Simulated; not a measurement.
# BeH2: properties of a relaxed candidate, part 3 of 4

The task, for BeH2: see whether it has a gap, which orbitals make up the states near it and how charge is shared, tighten the relaxation, test it by its phonons and get its elastic tensor.

DFT PBE, scalar-relativistic, plane waves, PAW.

### Step 7. Phonons on a q mesh

The input, input.yaml:

```yaml
crystal:
  lattice:
    - [-2.0200998545, 2.0200998545, 3.0358960333]
    - [2.0200998545, -2.0200998545, 3.0358960333]
    - [2.0200998545, 2.0200998545, -3.0358960333]
  atoms:
    - { symbol: Be, position: [0.75, 0.25, 0.5] }
    - { symbol: Be, position: [0.0, 0.0, 0.0] }
    - { symbol: H, position: [0.0410067346, 0.125, 0.4160067346] }
    - { symbol: H, position: [0.375, 0.9589932654, 0.0839932654] }
    - { symbol: H, position: [0.875, 0.2910067346, 0.9160067346] }
    - { symbol: H, position: [0.7089932654, 0.625, 0.5839932654] }
basis:
  ecutwfc: 420
kpoints:
  mp_grid: { grid: [8, 8, 8] }
hamiltonian:
  xc: pbe
scf:
  occupations: { method: fixed }
output:
  eigenvalues: true
phonons:
  method: dfpt
  dielectric: true
  rigid_motions: translations
  eigenvectors: true
  qmesh: [4, 4, 4]
  temperatures: { t_max: 1000, t_step: 100 }
  qpath:
    path:
      - [[0.0, 0.0, 0.0], [0.0, 0.0, 0.5], [0.25, 0.25, 0.25], [0.0, 0.5, 0.0], [0.0, 0.0, 0.0], [0.5, 0.5, -0.5], [0.36069089, 0.63930911, -0.36069089]]
      - [[-0.36069089, 0.36069089, 0.36069089], [0.0, 0.0, 0.0]]
      - [[0.0, 0.0, 0.5], [-0.22138179, 0.22138179, 0.5]]
      - [[0.5, 0.5, -0.22138179], [0.5, 0.5, -0.5]]
    npoints: 8
```

Command:

```
$ dft run input.yaml --threads 4 --pin off --max-ram 8192MiB --backend cpu --events-out ev --progress --plain --runs-dir out
```

The program printed:

```text
Warning: phonons: the dynamical matrix that this run interpolates holds no multipole term above the dipole-dipole one, and a site of this crystal is no centre of inversion, so its interpolated transverse optical and acoustic branches and sound speeds can stay off near Gamma, and the density of states and the thermodynamics with them. What a run solves at a wave vector of phonons.qpoints, Gamma apart, where the deck admits one, is free of this, and under fd what a larger phonons.supercell samples
Warning: RAYON_NUM_THREADS=4 ignored (pool sized by the plan → 4); use --threads N
Engine: dft, x86_64-unknown-linux-gnu
Pseudopotentials: kind: paw
Pseudopotential: Be, paw, valence charge 2, recommended cutoff 420 eV (normal), Be.paw
Pseudopotential: H, paw, valence charge 1, recommended cutoff 420 eV (normal), H.paw
Functional definition: PBE
  parameter kappa = 0.804
  parameter beta = 0.06672455060314922
  exchange = pbe_x(kappa = kappa, mu = beta*pi^2/3)
  correlation = pbe_c(beta = beta)
Crystal: 6 atoms, lattice volume = 49.556 Å³
Basis set: ecut = 420 eV, 959 PW (Γ), exchange–correlation on 64×64×64 points (8 copies of the dense FFT grid, shifted against one another)
Bands: 10, of which v1, the nominal top of the filled ones, is band 4 counted from 1 (3 counted from 0)
Symmetry: 8 space group operations
k-points: 260 of 512 (irreducible under 1 space group operation, time reversal used)
Non-local potential: Be, projectors of the file, l = 0: 2, l = 1: 2, l = 2: 1
Non-local potential: H, projectors of the file, l = 0: 2, l = 1: 1
PAW form: soft (Blöchl's): semilocal exchange-correlation on the pseudo side does not see the compensation charge
PAW one-centre angular grid: Be, 110 points (default); XC on 64 Gauss nodes
PAW one-centre angular grid: H, 110 points (default); XC on 64 Gauss nodes
Initial density: superposition of atomic densities (neutral atoms: chi_scale 0, normalization atom), corrected by the library's trained network
Initial wavefunctions: pseudopotential atomic-orbital guess
Functional: x = pbe(κ = 0.804, μ = 0.2195149727645171), c = pbe(β = 0.06672455060314922)
SCF iter   1: F=—  HF=-249.311497 eV  |F-HF|=—  |Δ(HF+E_count)|=         —  Δρ=2.62e-3  dr2=1.97e-3  ethr=1.77e-3  ⟨swp⟩=4.9  Hψ=16612  notcnv=0  defer=1034
preconditioner: auto → none  [insulator: Δε(μ)=4.746 eV  Ē_g=11.819 eV  n_scr=8 (ndim 8)  ℏωp=14.9 eV  f_vac=0.000  ε∞_Penn≈2.6]
SCF iter   2: F=—  HF=-249.312461 eV  |F-HF|=—  |Δ(HF+E_count)|=   9.64e-4  Δρ=1.33e-3  dr2=4.93e-4  ethr=2.46e-5  ⟨swp⟩=2.2  Hψ=5338  notcnv=0  defer=1040
SCF iter   3: F=—  HF=-249.312865 eV  |F-HF|=—  |Δ(HF+E_count)|=   4.04e-4  Δρ=4.45e-5  dr2=6.39e-7  ethr=6.17e-6  ⟨swp⟩=2.8  Hψ=3726  notcnv=0  defer=1040
SCF iter   4: F=—  HF=-249.312866 eV  |F-HF|=—  |Δ(HF+E_count)|=   1.34e-6  Δρ=1.05e-5  dr2=3.43e-8  ethr=7.98e-9  ⟨swp⟩=2.2  Hψ=3165  notcnv=0  defer=430
iter 5 did not close the SCF: its close was put off for the readings that it lacked (scf_convergence_deferred on its scf_iter line)
SCF iter   5: F=-249.312866 eV  HF=-249.312866 eV  |F-HF|=6.16e-11  |Δ(HF+E_count)|=   7.74e-8  Δρ=4.57e-7  dr2=6.19e-11  ethr=4.29e-10  ⟨swp⟩=2.0  Hψ=3210  notcnv=0  defer=430
SCF iter   6: F=-249.312866 eV  HF=-249.312866 eV  |F-HF|=1.99e-13  |Δ(HF+E_count)|=  7.02e-11  Δρ=6.22e-8  dr2=1.41e-12  ethr=1.00e-12  ⟨swp⟩=8.1  Hψ=16389  notcnv=0
SCF 1 converged in 6 iterations: F = -249.312866 eV  dr2 = 1.41e-12
NSCF: frozen V_eff on 3 k-points
DFPT response loops at Γ: preconditioner auto → none (the input reference at scf.mixing.eps_inf says where Resta's filter doesn't serve); β = 0.50; Broyden in place of MSR1
NSCF: frozen V_eff on 59 k-points
NSCF: frozen V_eff on 1024 k-points
DFPT response loops at q = (0, 0, 0.25) (fractional): mixed as the last ones told, above
NSCF: frozen V_eff on 520 k-points
DFPT response loops at q = (0, 0, -0.5) (fractional): mixed as the last ones told, above
NSCF: frozen V_eff on 1024 k-points
DFPT response loops at q = (0, 0.25, 0) (fractional): mixed as the last ones told, above
NSCF: frozen V_eff on 1024 k-points
DFPT response loops at q = (0, 0.25, 0.25) (fractional): mixed as the last ones told, above
NSCF: frozen V_eff on 520 k-points
DFPT response loops at q = (0, -0.5, 0) (fractional): mixed as the last ones told, above
NSCF: frozen V_eff on 1024 k-points
DFPT response loops at q = (0, -0.5, 0.25) (fractional): mixed as the last ones told, above
NSCF: frozen V_eff on 1024 k-points
DFPT response loops at q = (0.25, 0.25, 0.25) (fractional): mixed as the last ones told, above
NSCF: frozen V_eff on 1024 k-points
DFPT response loops at q = (0.25, 0.25, -0.25) (fractional): mixed as the last ones told, above
NSCF: frozen V_eff on 1024 k-points
DFPT response loops at q = (0.25, -0.5, -0.5) (fractional): mixed as the last ones told, above
NSCF: frozen V_eff on 1024 k-points
DFPT response loops at q = (0.25, -0.25, 0.25) (fractional): mixed as the last ones told, above
NSCF: frozen V_eff on 1024 k-points
DFPT response loops at q = (0.25, -0.25, -0.5) (fractional): mixed as the last ones told, above
NSCF: frozen V_eff on 520 k-points
DFPT response loops at q = (-0.5, -0.5, -0.5) (fractional): mixed as the last ones told, above
SCF converged after 6 iterations
Free energy (F): -249.312866 eV
Harris-Foulkes:  -249.312866 eV  (|F-HF|=1.99e-13)
Internal energy: -249.312866 eV  (E = F + TS)
E sigma→0 (E₀):  -249.312866 eV
Fermi energy:    -1.300481 eV
--- Per-component energies (eV) ---
  E_band       = -32.773538
  E_kinetic    = 95.394457
  E_local      = -100.814882  (includes V_loc(G=0)·N_el)
  E_nonlocal   = 15.691231
  E_hartree    = 24.694323
  E_xc         = -74.640845
  E_vxc        = -86.742872  (∫ρ·V_xc dr)
  E_paw        = -121.403622  (= ΣΔE_a)
  E_vpaw       = -5.684889  (= ΣTr[D̂ρ^β])
  E_aug_tail   = -0.005226  (compensation charges beyond the density's cutoff)
  E_ewald      = -88.228301
  E_smearing   = -0.000000  (= −TS)
  E_closure    = -0.000000  (closes the sum)
  Σ components = -249.312866   (vs F -249.312866, Δ=0.00e0)
--- Band table (eV; the first three rows and the last of 260) ---
  k-point 0: bands = ["-8.2124", "-2.1642", "-2.1642", "-1.3005", "4.9788", "4.9788", "5.8585", "7.7416", "8.6826", "9.8106"]
  k-point 1: bands = ["-8.0079", "-2.4579", "-2.3480", "-1.5010", "4.4080", "5.1062", "6.6919", "7.5558", "8.5803", "10.3126"]
  k-point 2: bands = ["-7.4077", "-3.1157", "-2.7379", "-2.1308", "3.7660", "5.2574", "6.4777", "8.1775", "9.7243", "11.3107"]
  k-point 259: bands = ["-5.4064", "-5.4064", "-3.2776", "-3.2776", "5.1287", "5.1287", "10.1292", "10.1292", "11.4793", "11.4793"]
--- Phonons (Γ-DFPT): 5 representative perturbations + reference, on 260 of 512 k-points (Σ response iterations 18) ---
  k mesh reduced under 1 symmetry operation, with k and −k counted as one. Each operation leaves every solved perturbation unchanged. A smaller set is not considered because the run solves the response to a homogeneous field
  ASR residual: 2.575e-5 → 0.000e0 eV/Å²; symmetrization residual: 1.256e-7 eV/Å²
  ASR residual per site (eV/Å²): 4.88e-6 4.88e-6 2.58e-5 2.58e-5 2.58e-5 2.58e-5
  Γ frequencies (cm⁻¹): 0.00 0.00 0.00 386.95 386.95 501.22 514.56 514.56 670.22 765.73 1022.38 1240.35 1240.35 1300.26 1940.62 1957.99 1957.99 1971.92
  ε∞ (high-frequency dielectric tensor):
        3.044858    -0.000000    -0.000000
       -0.000000     3.044858    -0.000000
        0.000000     0.000000     3.223607
  ε⁰ (static dielectric tensor: ions relaxed, cell fixed):
        3.988621    -0.000000     0.000000
       -0.000000     3.988621     0.000000
        0.000000     0.000000     5.120543
  ε⁰ − ε∞ (ionic part):
        0.943762    -0.000000     0.000000
       -0.000000     0.943762     0.000000
        0.000000     0.000000     1.896936
  softest optical mode at Γ: 386.95 cm⁻¹; the repairs (sum rule, projections) moved no ω² at Γ by more than (2.81 cm⁻¹)²
  Born effective charges Z* (e; rows j = field, columns β = displacement):
    site 0:
         1.10922   -0.23484    0.00000
         0.23484    1.10922    0.00000
        -0.00000   -0.00000    1.22636
    site 1:
         1.10922    0.23484    0.00000
        -0.23484    1.10922    0.00000
         0.00000   -0.00000    1.22636
    site 2:
        -0.73714   -0.00000    0.33088
         0.00000   -0.37208    0.00000
         0.26726    0.00000   -0.61318
    site 3:
        -0.37208   -0.00000    0.00000
         0.00000   -0.73714   -0.33088
         0.00000   -0.26726   -0.61318
    site 4:
        -0.37208   -0.00000    0.00000
         0.00000   -0.73714    0.33088
         0.00000    0.26726   -0.61318
    site 5:
        -0.73714    0.00000   -0.33088
         0.00000   -0.37208    0.00000
        -0.26726   -0.00000   -0.61318
  Z* charge neutrality: 8.079e-6 e pre-enforcement
  k-mesh period / interband length: 33.3 Å / 1.40 Å = 23.84 at k = (0.0000, 0.0000, -0.5000), direct gap 6.726 eV — 14 or more, which is no proof of convergence
  optical modes at Γ without the LO–TO term, one row a degenerate level:
      ω (cm⁻¹)  modes    IR ((D/Å)²/amu)
        386.95      2             0.5919
        501.22      1             0.0000
        514.56      2             2.3230
        670.22      1            15.8887
        765.73      1             0.0000
       1022.38      1             0.0000
       1240.35      2            24.5639
       1300.26      1             0.0000
       1940.62      1            32.7730
       1957.99      2            58.1289
       1971.92      1             0.0000
  optical modes at Γ + LO–TO along q̂ = [1.0000, 0.0000, 0.0000]:
      ω (cm⁻¹)  modes    IR ((D/Å)²/amu)
        386.95      1             0.2959
        390.84      1             0.1541
        501.22      1             0.0000
        514.56      1             1.1615
        527.47      1             0.7760
        670.22      1            15.8887
        765.73      1             0.0000
       1022.38      1             0.0000
       1240.35      1            12.2820
       1298.45      1             8.7570
       1300.26      1             0.0000
       1940.62      1            32.7730
       1957.99      1            29.0644
       1971.92      1             0.0000
       2067.55      1            33.1167
  optical modes at Γ + LO–TO along q̂ = [0.0000, 1.0000, 0.0000]:
      ω (cm⁻¹)  modes    IR ((D/Å)²/amu)
        386.95      1             0.2959
        390.84      1             0.1541
        501.22      1             0.0000
        514.56      1             1.1615
        527.47      1             0.7760
        670.22      1            15.8887
        765.73      1             0.0000
       1022.38      1             0.0000
       1240.35      1            12.2820
       1298.45      1             8.7570
       1300.26      1             0.0000
       1940.62      1            32.7730
       1957.99      1            29.0644
       1971.92      1             0.0000
       2067.55      1            33.1167
  optical modes at Γ + LO–TO along q̂ = [0.0000, 0.0000, 1.0000]:
      ω (cm⁻¹)  modes    IR ((D/Å)²/amu)
        386.95      2             0.5919
        501.22      1             0.0000
        514.56      2             2.3230
        765.73      1             0.0000
        797.06      1            12.1423
       1022.38      1             0.0000
       1240.35      2            24.5639
       1300.26      1             0.0000
       1957.99      2            58.1289
       1971.92      1             0.0000
       2056.59      1            36.5194
--- Phonons (arbitrary-q DFPT): 13 irreducible q on the 4×4×4 mesh ---
  q = [0.0000, 0.0000, 0.0000] (star 1, of the zone-centre solve; hermiticity 1.92e-8, symmetrization 3.00e-9): -0.00 -0.00 0.00 386.95 386.95 501.22 514.56 514.56 670.22 765.73 1022.38 1240.35 1240.35 1300.26 1940.62 1957.99 1957.99 1971.92
  q = [0.0000, 0.0000, 0.2500] (star 4, 9 solved perturbations in 3936 linear systems a pass and spin channel, the states on 512 of 512 k-point pairs; hermiticity 2.14e-8, symmetrization 1.34e-9): 143.75 166.85 213.07 381.67 417.98 462.50 529.48 557.86 679.88 724.45 1061.13 1212.70 1298.95 1302.58 1944.48 1955.18 1990.49 2056.55
  q = [0.0000, 0.0000, -0.5000] (star 2, 6 solved perturbations in 1230 linear systems a pass and spin channel, the states on 260 of 512 k-point pairs; hermiticity 2.02e-8, symmetrization 5.05e-15): 232.29 232.29 347.26 347.26 403.71 403.71 611.38 611.38 651.58 651.58 1143.14 1143.14 1301.37 1301.37 1951.10 1951.10 2026.32 2026.32
  q = [0.0000, 0.2500, 0.0000] (star 8, 18 solved perturbations in 7872 linear systems a pass and spin channel, the states on 512 of 512 k-point pairs; hermiticity 1.98e-8, symmetrization 2.28e-9): 97.66 113.90 198.53 396.08 406.16 470.63 492.62 559.98 698.99 747.43 1052.56 1236.33 1278.12 1298.39 1943.59 1963.39 1985.22 2053.51
  q = [0.0000, 0.2500, 0.2500] (star 16, 18 solved perturbations on 512 of 512 k-point pairs: no pair is spared here; hermiticity 2.30e-8, symmetrization 0.00e0): 192.94 237.83 292.02 368.53 400.94 430.36 529.91 629.07 647.93 706.49 1106.91 1193.24 1292.14 1299.81 1947.49 1961.10 2009.50 2037.58
  q = [0.0000, -0.5000, 0.0000] (star 4, 12 solved perturbations in 2460 linear systems a pass and spin channel, the states on 260 of 512 k-point pairs; hermiticity 2.28e-8, symmetrization 5.31e-13): 125.59 139.73 335.51 390.32 412.81 437.13 465.05 635.02 643.80 734.41 1082.71 1224.09 1282.39 1293.05 1943.36 1967.64 2003.53 2036.35
  q = [0.0000, -0.5000, 0.2500] (star 8, 9 solved perturbations on 512 of 512 k-point pairs: no pair is spared here; hermiticity 2.35e-8, symmetrization 4.18e-15): 177.73 225.32 239.28 380.69 408.28 435.42 526.20 563.31 704.66 722.88 1094.54 1216.97 1284.63 1291.38 1949.13 1964.35 2000.05 2043.06
  q = [0.2500, 0.2500, 0.2500] (star 2, 5 solved perturbations in 1190 linear systems a pass and spin channel, the states on 512 of 512 k-point pairs; hermiticity 2.61e-8, symmetrization 4.38e-13): 272.87 272.87 307.07 307.07 409.04 409.04 612.94 612.94 651.72 651.72 1151.36 1151.36 1297.87 1297.87 1952.25 1952.25 2025.37 2025.37
  q = [0.2500, 0.2500, -0.2500] (star 2, 5 solved perturbations in 1264 linear systems a pass and spin channel, the states on 512 of 512 k-point pairs; hermiticity 2.81e-8, symmetrization 6.74e-13): 113.18 113.18 213.23 389.01 389.01 469.17 503.95 503.95 762.34 776.05 1085.81 1258.85 1258.85 1270.38 1969.70 1969.70 1986.19 2046.10
  q = [0.2500, -0.5000, -0.5000] (star 8, 18 solved perturbations in 7872 linear systems a pass and spin channel, the states on 512 of 512 k-point pairs; hermiticity 2.71e-8, symmetrization 2.76e-9): 136.28 251.75 260.61 386.37 401.23 426.98 481.34 552.74 725.54 752.08 1125.69 1220.61 1275.58 1286.22 1963.81 1974.88 2005.35 2032.77
  q = [0.2500, -0.2500, 0.2500] (star 4, 12 solved perturbations in 3312 linear systems a pass and spin channel, the states on 512 of 512 k-point pairs; hermiticity 2.45e-8, symmetrization 7.77e-10): 126.59 230.14 259.31 396.46 401.61 449.79 461.92 642.91 642.92 734.74 1095.00 1214.63 1282.29 1304.18 1949.01 1970.79 2002.73 2037.75
  q = [0.2500, -0.2500, -0.5000] (star 4, 9 solved perturbations in 3936 linear systems a pass and spin channel, the states on 512 of 512 k-point pairs; hermiticity 2.96e-8, symmetrization 3.71e-9): 257.42 257.42 297.01 297.01 414.44 414.44 543.92 543.92 719.27 719.27 1165.66 1165.66 1290.46 1290.46 1965.71 1965.71 2021.80 2021.80
  q = [-0.5000, -0.5000, -0.5000] (star 1, 5 solved perturbations in 678 linear systems a pass and spin channel, the states on 260 of 512 k-point pairs; hermiticity 3.23e-8, symmetrization 5.77e-15): 154.25 154.25 374.78 374.78 401.65 401.65 485.42 485.42 759.77 759.77 1190.81 1190.81 1275.26 1275.26 1980.29 1980.29 2017.91 2017.91
  sum rule: each row above includes the acoustic sum rule's correction from the zone centre's row sums; it moved no ω² by more than (2.68 cm⁻¹)²
  mesh force constants: q→R imaginary residual 2.24e-18; ASR residual 2.575e-5 → 0.000e0 eV/Å²; symmetrization residual 1.066e-14 eV/Å²
  interpolated dispersion: 77 rows × 18 modes
  density of states and harmonic sums: on the 20×20×24 q-mesh, interpolated from the force constants of a 4×4×4 supercell (with the dipole–dipole term)
  largest difference from the sums on the solved wave vectors: F 9.04e-3 eV, S 1.32e-5 and C_V 3.96e-6 eV/K
  zero-point energy: 1.066654 eV/cell   skipped modes (ω ≤ 0): 3   left out of the sums: 1.74e-5 of the cell's modes: C_V's classical limit lies that fraction below 3 k_B per atom; for a crystal, a wire or a layer, F and S can be off by more, and a phonons.interpolated_qmesh denser along its periods is the remedy for the sampling
```

Run time: 7.4 min. Hardware: 4 threads of Intel Xeon Platinum 8259CL at 2.50GHz (Skylake/Cascade Lake), shared host; peak memory 0.99 GiB.

Frequencies at the path's corners, from the force constants of the 4×4×4 mesh (cm⁻¹):

```
point                                                                      frequencies
    X  232 232 347 347 404 404 611 611 652 652 1143 1143 1301 1301 1951 1951 2026 2026
    P  273 273 307 307 409 409 613 613 652 652 1151 1151 1298 1298 1952 1952 2025 2025
    N  126 140 336 390 413 437 465 635 644 734 1083 1224 1282 1293 1943 1968 2004 2036
    M  154 154 375 375 402 402 485 485 760 760 1191 1191 1275 1275 1980 1980 2018 2018
    S  144 278 319 320 403 437 475 562 718 750 1150 1200 1278 1291 1964 1978 2016 2024
   S0  144 278 319 320 403 437 475 562 718 750 1150 1200 1278 1291 1964 1978 2016 2024
    R  270 270 289 289 414 414 554 554 710 710 1162 1162 1293 1293 1963 1963 2022 2022
    G  270 270 289 289 414 414 554 554 710 710 1162 1162 1293 1293 1963 1963 2022 2022
```

Phonon density of states in bins of 100 cm⁻¹:

bin centre (cm⁻¹), share of modes (%) and a bar:
```
       50        0.6 #
      150        6.8 ###############
      250        7.6 #################
      350        8.3 ###################
      450       12.2 ############################
      550        6.6 ###############
      650        7.2 ################
      750        6.2 ##############
      850        0.0 
      950        0.0 
     1050        2.8 ######
     1150        4.6 ##########
     1250       13.2 ##############################
     1350        1.7 ####
     1450        0.0 
     1550        0.0 
     1650        0.0 
     1750        0.0 
     1850        0.0 
     1950       13.1 ##############################
     2050        9.2 #####################
```

phthermo.tsv, divided by the number of atoms:

| T (K) | F_vib (meV) | S (k_B) | C_V (k_B) |
| --- | --- | --- | --- |
| 0 | 177.8 | 0.00 | 0.00 |
| 100 | 177.4 | 0.15 | 0.31 |
| 200 | 174.6 | 0.53 | 0.84 |
| 300 | 168.2 | 0.95 | 1.23 |
| 400 | 158.3 | 1.34 | 1.53 |
| 500 | 145.1 | 1.71 | 1.77 |
| 600 | 128.9 | 2.05 | 1.98 |
| 700 | 109.8 | 2.37 | 2.14 |
| 800 | 88.1 | 2.67 | 2.28 |
| 900 | 63.9 | 2.94 | 2.38 |
| 1000 | 37.5 | 3.20 | 2.47 |

(Continued in part 4 of 4.)
